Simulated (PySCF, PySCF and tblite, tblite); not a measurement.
# C₄H₁₁BP₂: a scan of pyramidal angle, part 2 of 2

PySCF and tblite. Atoms count from 0.

## (8) Shieldings, coordinate held at 36: PBE0/pcSseg-1

What the job is given:

```
{"job": {"kind": "nmr", "xc": "PBE0", "basis": "pcSseg-1", "every": 1, "scf": {"conv": 0.001, "max_cycle": 60}, "pop": false}, "charge": 0, "multiplicity": 1}
P      2.766393     1.026928    -0.315940
B      1.289607    -0.044987    -0.141068
P      1.478358    -1.901976    -0.472625
C     -0.142501     0.628487    -0.118506
C     -1.200260     0.107172    -1.125251
C     -2.234669     0.021891     0.002638
C     -1.111126     0.225024     1.025933
H      2.628687     2.188886     0.398469
H      3.910903     0.492765     0.222473
H      0.426581    -2.369117     0.290152
H      2.433732    -2.201706     0.483260
H     -0.084011     1.721271    -0.173355
H     -0.937121    -0.869798    -1.533236
H     -1.433604     0.779708    -1.947656
H     -2.784141    -0.914810     0.077661
H     -2.944669     0.846767    -0.012170
H     -1.279592     0.983073     1.788182
H     -0.816361    -0.703083     1.514984
```

The log of the run:

```text
final grid: 138984 points
cycle   1  E = -865.9806595823  dE =  7.478e-01  |g| = 3.531e-01  |ddm| = 3.837e+00
cycle   2  E = -865.9634037351  dE =  1.726e-02  |g| = 4.415e-01  |ddm| = 8.938e-01
cycle   3  E = -866.0184575021  dE = -5.505e-02  |g| = 5.413e-02  |ddm| = 5.751e-01
cycle   4  E = -866.0191477805  dE = -6.903e-04  |g| = 2.249e-02  |ddm| = 9.990e-02
converged SCF energy = -866.0191477805

GIAO shielding tensors (ppm)
atom      isotropic    diamagn.    paramagn.     s11        s22        s33       span
  0 P      471.371     969.136    -497.765    383.432    428.841    601.840    218.408
  1 B       13.609     194.714    -181.105    -56.179    -30.537    127.541    183.720
  2 P      533.909     967.829    -433.920    469.831    524.601    607.296    137.466
  3 C      155.914     248.795     -92.882    127.107    159.193    181.441     54.334
  4 C      155.858     249.479     -93.620    145.195    146.175    176.204     31.009
  5 C      164.697     252.187     -87.490    153.325    163.706    177.058     23.733
  6 C      159.492     249.377     -89.885    145.401    153.846    179.228     33.827
  7 H       28.295      30.955      -2.660     23.578     26.336     34.970     11.392
  8 H       28.332      30.319      -1.987     23.488     26.631     34.876     11.388
  9 H       28.809      31.169      -2.360     23.708     28.280     34.437     10.728
 10 H       29.387      30.297      -0.910     24.216     27.703     36.243     12.028
 11 H       28.899      33.819      -4.920     25.164     28.988     32.546      7.382
 12 H       29.508      31.703      -2.195     25.823     30.457     32.244      6.421
 13 H       29.493      30.601      -1.108     26.257     26.758     35.464      9.207
 14 H       29.562      30.014      -0.453     25.712     27.100     35.873     10.160
 15 H       29.342      30.353      -1.011     26.550     26.657     34.820      8.270
 16 H       29.561      31.166      -1.605     26.198     26.759     35.726      9.528
 17 H       29.378      32.144      -2.767     26.513     29.292     32.327      5.814
```

It took 10 s on 1 thread of AMD EPYC 9R45, shared host; peak memory 0.89 GiB.

In short: HOMO -6.76 eV, LUMO -1.32 eV; dipole 1.97 D.

The input is unsound on purpose (SCF threshold far too loose), so these values are not to be used.

## (9) Shieldings, coordinate held at -36.1: PBE0/pcSseg-1

What the job is given:

```
{"job": {"kind": "nmr", "xc": "PBE0", "basis": "pcSseg-1", "every": 1, "scf": {"conv": 0.001, "max_cycle": 60}, "pop": false}, "charge": 0, "multiplicity": 1}
P      2.746720     0.930965     0.447888
B      1.279203    -0.029438    -0.086391
P      1.477351    -1.873094    -0.485085
C     -0.148867     0.648455    -0.100135
C     -1.184712     0.129829    -1.128743
C     -2.232184    -0.000575    -0.016578
C     -1.133005     0.226750     1.028002
H      2.711345     2.226773    -0.001120
H      3.908988     0.453217    -0.103342
H      0.431177    -2.375957     0.264954
H      2.445661    -2.174606     0.457050
H     -0.092625     1.741584    -0.137759
H     -0.896196    -0.831966    -1.556760
H     -1.425410     0.816204    -1.938110
H     -2.750236    -0.956241     0.039746
H     -2.971630     0.798120    -0.034025
H     -1.330027     0.988631     1.779288
H     -0.830357    -0.690787     1.531995
```

The log of the run:

```text
final grid: 138984 points
cycle   1  E = -865.9817138267  dE =  7.443e-01  |g| = 3.526e-01  |ddm| = 3.826e+00
cycle   2  E = -865.9647988726  dE =  1.691e-02  |g| = 4.395e-01  |ddm| = 8.911e-01
cycle   3  E = -866.0193330371  dE = -5.453e-02  |g| = 5.327e-02  |ddm| = 5.687e-01
cycle   4  E = -866.0200182337  dE = -6.852e-04  |g| = 2.077e-02  |ddm| = 8.896e-02
converged SCF energy = -866.0200182337

GIAO shielding tensors (ppm)
atom      isotropic    diamagn.    paramagn.     s11        s22        s33       span
  0 P      478.775     969.469    -490.695    385.382    446.948    603.995    218.614
  1 B       13.561     195.272    -181.710    -53.584    -34.571    128.839    182.423
  2 P      538.639     968.154    -429.514    490.149    523.868    601.901    111.752
  3 C      156.118     248.707     -92.589    127.708    159.221    181.424     53.715
  4 C      157.869     249.154     -91.284    147.718    149.298    176.592     28.874
  5 C      164.758     252.091     -87.333    153.125    163.183    177.966     24.841
  6 C      157.834     249.685     -91.850    142.714    150.872    179.918     37.204
  7 H       28.344      30.760      -2.416     23.335     26.002     35.696     12.361
  8 H       28.369      30.215      -1.846     23.393     26.927     34.787     11.394
  9 H       28.954      31.224      -2.270     23.715     27.943     35.204     11.489
 10 H       29.408      30.522      -1.114     24.188     28.210     35.825     11.637
 11 H       28.830      33.620      -4.789     25.081     28.919     32.491      7.410
 12 H       29.411      31.700      -2.289     25.551     30.258     32.423      6.872
 13 H       29.467      30.612      -1.145     26.207     26.671     35.524      9.317
 14 H       29.571      30.040      -0.469     25.791     27.120     35.802     10.011
 15 H       29.319      30.277      -0.957     26.416     26.733     34.809      8.393
 16 H       29.549      31.051      -1.503     26.139     27.027     35.480      9.341
 17 H       29.549      32.071      -2.523     26.851     29.357     32.438      5.587
```

Wall time 11 s (1 thread of AMD EPYC 9R45, shared host); peak memory 0.89 GiB.

In short: HOMO -6.95 eV, LUMO -1.31 eV; dipole 0.94 D.

The input is unsound on purpose (SCF threshold far too loose), so these values are not to be used.

## (10) Shieldings, coordinate held at 48.6: PBE0/pcSseg-1

What the job is given:

```
{"job": {"kind": "nmr", "xc": "PBE0", "basis": "pcSseg-1", "every": 1, "scf": {"conv": 0.001, "max_cycle": 60}, "pop": false}, "charge": 0, "multiplicity": 1}
P      2.830571     1.079414    -0.213947
B      1.304788    -0.027931    -0.270641
P      1.500347    -1.862339    -0.652686
C     -0.127654     0.632815    -0.265527
C     -1.255961     0.011841    -1.126065
C     -2.201315     0.049615     0.080393
C     -1.003893     0.349387     0.989301
H      2.391590     1.998252     0.719037
H      3.618494     0.375401     0.677466
H      0.490999    -2.371849     0.138983
H      2.515913    -2.186791     0.227947
H     -0.084000     1.714265    -0.432084
H     -1.020878    -1.003463    -1.449630
H     -1.554006     0.595328    -1.994366
H     -2.743032    -0.869688     0.294748
H     -2.912420     0.872388     0.035427
H     -1.113563     1.181665     1.681230
H     -0.669410    -0.526943     1.544116
```

The log of the run:

```text
final grid: 138984 points
cycle   1  E = -865.9861153753  dE =  7.122e-01  |g| = 3.454e-01  |ddm| = 3.820e+00
cycle   2  E = -865.9732758381  dE =  1.284e-02  |g| = 4.195e-01  |ddm| = 8.432e-01
cycle   3  E = -866.0218432127  dE = -4.857e-02  |g| = 5.132e-02  |ddm| = 5.259e-01
cycle   4  E = -866.0224537947  dE = -6.106e-04  |g| = 2.035e-02  |ddm| = 9.662e-02
converged SCF energy = -866.0224537947

GIAO shielding tensors (ppm)
atom      isotropic    diamagn.    paramagn.     s11        s22        s33       span
  0 P      498.965     967.899    -468.934    422.994    461.125    612.776    189.782
  1 B        0.139     195.696    -195.557    -76.564    -48.353    125.334    201.897
  2 P      514.204     968.321    -454.117    433.558    508.571    600.483    166.925
  3 C      153.391     249.444     -96.054    124.534    157.359    178.279     53.745
  4 C      156.459     249.441     -92.982    145.937    148.350    175.091     29.154
  5 C      165.415     252.032     -86.617    153.960    164.441    177.845     23.885
  6 C      160.167     249.713     -89.546    144.356    155.930    180.215     35.859
  7 H       29.108      30.919      -1.811     24.462     27.942     34.919     10.457
  8 H       28.992      30.406      -1.415     24.089     27.718     35.168     11.079
  9 H       28.529      31.320      -2.791     23.616     28.083     33.889     10.273
 10 H       29.201      30.761      -1.559     24.308     27.704     35.592     11.284
 11 H       28.733      33.708      -4.975     25.105     28.588     32.507      7.402
 12 H       29.448      31.908      -2.460     25.681     30.183     32.481      6.800
 13 H       29.512      30.587      -1.075     26.222     26.722     35.593      9.371
 14 H       29.621      30.179      -0.559     25.724     27.147     35.991     10.267
 15 H       29.372      30.453      -1.081     26.527     26.805     34.783      8.256
 16 H       29.548      31.452      -1.904     26.031     27.008     35.605      9.574
 17 H       29.609      32.477      -2.868     26.991     29.081     32.754      5.763
```

Wall time 11 s (1 thread of AMD EPYC 9R45, shared host); peak memory 0.89 GiB.

This run: HOMO -7.00 eV, LUMO -1.45 eV; dipole 2.11 D.

The input is unsound on purpose (SCF threshold far too loose), so these values are not to be used.

## (11) Shieldings, coordinate held at 18.4: PBE0/pcSseg-1

What the job is given:

```
{"job": {"kind": "nmr", "xc": "PBE0", "basis": "pcSseg-1", "every": 1, "scf": {"conv": 0.001, "max_cycle": 60}, "pop": false}, "charge": 0, "multiplicity": 1}
P      2.731835     0.979856    -0.130785
B      1.281774    -0.070968    -0.108459
P      1.486620    -1.929262    -0.492400
C     -0.148131     0.616347    -0.102814
C     -1.198822     0.109793    -1.121869
C     -2.242858     0.020549    -0.002595
C     -1.131166     0.227738     1.033538
H      2.675003     2.275990     0.284958
H      4.006942     0.568182     0.121766
H      0.422031    -2.402515     0.250736
H      2.418051    -2.238254     0.485993
H     -0.070054     1.708138    -0.156023
H     -0.936846    -0.864789    -1.536428
H     -1.425108     0.790609    -1.939982
H     -2.788232    -0.919026     0.065439
H     -2.958136     0.840667    -0.024854
H     -1.307671     0.996482     1.783737
H     -0.848565    -0.695710     1.538368
```

The log of the run:

```text
final grid: 138984 points
cycle   1  E = -865.9688028417  dE =  7.843e-01  |g| = 3.695e-01  |ddm| = 3.854e+00
cycle   2  E = -865.9427821469  dE =  2.602e-02  |g| = 4.829e-01  |ddm| = 9.904e-01
cycle   3  E = -866.0109467587  dE = -6.816e-02  |g| = 5.767e-02  |ddm| = 6.568e-01
cycle   4  E = -866.0117429449  dE = -7.962e-04  |g| = 2.399e-02  |ddm| = 1.049e-01
converged SCF energy = -866.0117429449

GIAO shielding tensors (ppm)
atom      isotropic    diamagn.    paramagn.     s11        s22        s33       span
  0 P      463.048     970.649    -507.602    360.885    418.445    609.812    248.926
  1 B       32.377     194.088    -161.711    -26.098     -5.646    128.874    154.972
  2 P      551.883     967.174    -415.291    509.604    536.079    609.965    100.362
  3 C      158.358     248.458     -90.100    131.435    160.349    183.290     51.854
  4 C      156.765     249.236     -92.470    145.110    148.211    176.975     31.865
  5 C      164.425     252.155     -87.730    153.253    162.785    177.237     23.984
  6 C      159.536     249.423     -89.886    143.977    154.057    180.575     36.599
  7 H       27.848      31.323      -3.475     22.997     25.101     35.447     12.450
  8 H       28.004      30.424      -2.420     23.030     25.476     35.506     12.476
  9 H       29.184      30.816      -1.632     23.922     28.440     35.189     11.268
 10 H       29.585      29.905      -0.320     24.233     27.930     36.592     12.359
 11 H       29.074      33.840      -4.765     25.079     29.706     32.438      7.359
 12 H       29.427      31.528      -2.101     25.624     30.500     32.156      6.532
 13 H       29.503      30.552      -1.048     26.202     26.794     35.514      9.312
 14 H       29.548      29.924      -0.376     25.760     27.043     35.840     10.080
 15 H       29.345      30.278      -0.933     26.378     26.701     34.957      8.580
 16 H       29.594      31.095      -1.501     26.188     26.880     35.713      9.525
 17 H       29.427      31.907      -2.480     26.588     29.264     32.428      5.840
```

It took 10 s on 1 thread of AMD EPYC 9R45, shared host; peak memory 0.89 GiB.

In short: HOMO -6.57 eV, LUMO -0.94 eV; dipole 1.86 D.

The input is unsound on purpose (SCF threshold far too loose), so these values are not to be used.

## (12) Shieldings, coordinate held at -18.4: PBE0/pcSseg-1

What the job is given:

```
{"job": {"kind": "nmr", "xc": "PBE0", "basis": "pcSseg-1", "every": 1, "scf": {"conv": 0.001, "max_cycle": 60}, "pop": false}, "charge": 0, "multiplicity": 1}
P      2.724763     0.919078     0.238001
B      1.269020    -0.056826    -0.128328
P      1.452259    -1.924418    -0.483898
C     -0.157430     0.635910    -0.108496
C     -1.205342     0.134464    -1.133018
C     -2.244957     0.008452    -0.013303
C     -1.136113     0.222494     1.023974
H      2.737272     2.276085     0.114645
H      4.001795     0.506247    -0.001861
H      0.451355    -2.387555     0.350891
H      2.462971    -2.190961     0.425919
H     -0.085024     1.728409    -0.144827
H     -0.928969    -0.828302    -1.565252
H     -1.445475     0.825537    -1.938603
H     -2.769376    -0.943486     0.042528
H     -2.978560     0.812410    -0.022291
H     -1.322972     0.983254     1.779256
H     -0.838797    -0.699222     1.523337
```

The log of the run:

```text
final grid: 138984 points
cycle   1  E = -865.9694427570  dE =  7.831e-01  |g| = 3.698e-01  |ddm| = 3.845e+00
cycle   2  E = -865.9433190944  dE =  2.612e-02  |g| = 4.832e-01  |ddm| = 9.942e-01
cycle   3  E = -866.0116381660  dE = -6.832e-02  |g| = 5.641e-02  |ddm| = 6.533e-01
cycle   4  E = -866.0124034935  dE = -7.653e-04  |g| = 2.289e-02  |ddm| = 9.353e-02
converged SCF energy = -866.0124034935

GIAO shielding tensors (ppm)
atom      isotropic    diamagn.    paramagn.     s11        s22        s33       span
  0 P      467.140     970.931    -503.790    362.631    426.868    611.922    249.291
  1 B       32.257     194.381    -162.124    -24.046     -8.735    129.551    153.596
  2 P      553.702     967.442    -413.741    520.799    535.851    604.456     83.657
  3 C      158.644     248.464     -89.820    131.579    160.280    184.074     52.495
  4 C      158.096     249.192     -91.097    147.301    149.224    177.762     30.462
  5 C      164.457     252.093     -87.636    153.111    162.667    177.592     24.481
  6 C      157.736     249.550     -91.814    142.348    150.884    179.975     37.627
  7 H       27.865      31.264      -3.399     22.854     24.911     35.832     12.978
  8 H       28.042      30.429      -2.387     22.971     25.645     35.509     12.538
  9 H       29.231      30.896      -1.665     23.888     28.182     35.624     11.736
 10 H       29.615      30.255      -0.640     24.184     28.343     36.319     12.136
 11 H       29.055      33.673      -4.618     25.085     29.624     32.457      7.373
 12 H       29.404      31.446      -2.043     25.516     30.395     32.300      6.784
 13 H       29.516      30.524      -1.008     26.205     26.746     35.598      9.392
 14 H       29.556      29.940      -0.384     25.792     27.074     35.803     10.011
 15 H       29.333      30.226      -0.893     26.336     26.723     34.940      8.604
 16 H       29.569      31.070      -1.501     26.207     26.990     35.508      9.301
 17 H       29.444      31.983      -2.538     26.603     29.435     32.295      5.692
```

Run time: 10 s. Hardware: 1 thread of AMD EPYC 9R45, shared host; peak memory 0.89 GiB.

In short: HOMO -6.66 eV, LUMO -0.95 eV; dipole 1.33 D.

The input is unsound on purpose (SCF threshold far too loose), so these values are not to be used.

## (13) Shieldings, coordinate held at -48.7: PBE0/pcSseg-1

What the job is given:

```
{"job": {"kind": "nmr", "xc": "PBE0", "basis": "pcSseg-1", "every": 1, "scf": {"conv": 0.001, "max_cycle": 60}, "pop": false}, "charge": 0, "multiplicity": 1}
P      2.777296     0.962074     0.620234
B      1.288618    -0.010652    -0.009155
P      1.528907    -1.818187    -0.491160
C     -0.136292     0.659124    -0.084087
C     -1.158178     0.127507    -1.119484
C     -2.216833    -0.002098    -0.017974
C     -1.131765     0.238156     1.037660
H      2.628383     2.114849    -0.126838
H      3.755745     0.414296    -0.190046
H      0.438051    -2.377537     0.144772
H      2.441732    -2.176448     0.484483
H     -0.089231     1.751908    -0.127238
H     -0.860384    -0.834333    -1.540860
H     -1.394608     0.809033    -1.934029
H     -2.731203    -0.959440     0.039035
H     -2.958983     0.793326    -0.047440
H     -1.340071     1.004503     1.780418
H     -0.828980    -0.673271     1.551910
```

The log of the run:

```text
final grid: 138984 points
cycle   1  E = -865.9868135033  dE =  7.100e-01  |g| = 3.438e-01  |ddm| = 3.819e+00
cycle   2  E = -865.9745270317  dE =  1.229e-02  |g| = 4.160e-01  |ddm| = 8.308e-01
cycle   3  E = -866.0220819066  dE = -4.755e-02  |g| = 5.091e-02  |ddm| = 5.157e-01
cycle   4  E = -866.0227020231  dE = -6.201e-04  |g| = 1.843e-02  |ddm| = 8.773e-02
converged SCF energy = -866.0227020231

GIAO shielding tensors (ppm)
atom      isotropic    diamagn.    paramagn.     s11        s22        s33       span
  0 P      507.579     967.888    -460.309    425.660    482.139    614.938    189.278
  1 B       -0.534     196.403    -196.937    -75.845    -52.144    126.387    202.232
  2 P      524.399     968.716    -444.316    458.697    512.523    601.978    143.281
  3 C      153.108     249.100     -95.993    124.894    158.504    175.925     51.031
  4 C      157.904     249.103     -91.199    148.199    149.992    175.520     27.321
  5 C      165.505     252.064     -86.558    153.759    164.019    178.738     24.979
  6 C      159.427     249.980     -90.553    143.439    153.946    180.895     37.456
  7 H       29.174      30.349      -1.175     24.109     27.221     36.192     12.082
  8 H       28.928      29.932      -1.004     23.764     28.260     34.759     10.996
  9 H       28.702      31.372      -2.670     23.537     27.747     34.821     11.284
 10 H       29.209      30.683      -1.475     24.194     28.063     35.369     11.175
 11 H       28.650      33.648      -4.998     25.089     28.357     32.504      7.415
 12 H       29.414      31.981      -2.567     25.595     30.089     32.558      6.963
 13 H       29.450      30.739      -1.289     26.173     26.708     35.468      9.296
 14 H       29.624      30.149      -0.525     25.822     27.169     35.882     10.060
 15 H       29.344      30.350      -1.006     26.458     26.806     34.768      8.309
 16 H       29.572      31.087      -1.515     26.063     27.083     35.569      9.506
 17 H       29.726      32.173      -2.448     27.090     29.289     32.798      5.709
```

It took 10 s on 1 thread of AMD EPYC 9R45, shared host; peak memory 0.89 GiB.

Key values: HOMO -7.31 eV, LUMO -1.43 eV; dipole 1.10 D.

The input is unsound on purpose (SCF threshold far too loose), so these values are not to be used.

## (14) The scan in numbers

What the job is given:

```
{"job": {"smiles": "PB(P)C1CCC1", "charge": 0, "mult": 1, "motion": "pyramidal angle", "what": "phosphorus", "atoms": [0], "drives": [{"terms": [["t", [8, 1, 7, 0], 0.3333333333333333], ["t", [1, 7, 8, 0], 0.3333333333333333], ["t", [7, 8, 1, 0], 0.3333333333333333]], "values": [-1.3, -1, -0.7, -0.35, 0, 0.35, 0.7, 1, 1.3], "scaled": true}], "study": "scan", "seed": 653, "jobs": [{"kind": "nmr", "xc": "PBE0", "basis": "pcSseg-1", "every": 1, "bad": "SCF threshold far too loose", "scf": {"conv": 0.001, "max_cycle": 60}}], "xc": "PBE0", "basis": "pcSseg-1", "kind": "scan"}, "charge": 0, "multiplicity": 1}
P      2.774289     0.961243     0.620921
B      1.287296    -0.014401    -0.007751
P      1.528462    -1.821104    -0.490978
C     -0.136122     0.657466    -0.083607
C     -1.159247     0.127115    -1.117966
C     -2.216895    -0.002362    -0.015457
C     -1.131344     0.239495     1.039602
H      2.621493     2.114575    -0.124607
H      3.751366     0.415065    -0.191292
H      0.436954    -2.384291     0.140447
H      2.439694    -2.178359     0.486530
H     -0.087090     1.750044    -0.128270
H     -0.862862    -0.834327    -1.541038
H     -1.396142     0.809870    -1.931356
H     -2.729400    -0.960698     0.042842
H     -2.961135     0.791106    -0.046079
H     -1.338783     1.007565     1.781255
H     -0.829294    -0.671683     1.555147
```

The log of the run:

```text
coordinate    xTB      DFT (kcal/mol)
    57.30    4.131    4.759
    48.60    0.229    0.188
    36.00    3.065    2.312
    18.40    8.422    6.998
     0.00   10.656    8.726
   -18.40    8.559    6.543
   -36.10    2.998    1.717
   -48.70    0.000    0.000
   -57.40    3.736    4.573
```

Shieldings (ppm) of atoms that vary much, hydrogens weighed ten times:

| coordinate (°) | DFT energy (kcal/mol) | P0 | P2 | B1 | H7 | H8 |
| --- | --- | --- | --- | --- | --- | --- |
| 57.3 | 4.76 | 538.0 | 503.9 | -6.8 | 29.94 | 29.69 |
| 48.6 | 0.19 | 499.0 | 514.2 | 0.1 | 29.11 | 28.99 |
| 36.0 | 2.31 | 471.4 | 533.9 | 13.6 | 28.30 | 28.33 |
| 18.4 | 7.00 | 463.0 | 551.9 | 32.4 | 27.85 | 28.00 |
| 0.0 | 8.73 | 465.7 | 557.4 | 39.5 | 27.75 | 27.98 |
| -18.4 | 6.54 | 467.1 | 553.7 | 32.3 | 27.87 | 28.04 |
| -36.1 | 1.72 | 478.8 | 538.6 | 13.6 | 28.34 | 28.37 |
| -48.7 | 0.00 | 507.6 | 524.4 | -0.5 | 29.17 | 28.93 |
| -57.4 | 4.57 | 547.3 | 518.0 | -5.9 | 30.11 | 29.53 |

## (15) Outcome

What follows sums up all 2 parts.

| quantity | value |
| --- | --- |
| xTB energy range | 10.66 kcal/mol |

In words: A DFT level was unsound on purpose, so the values from it are not to be used.
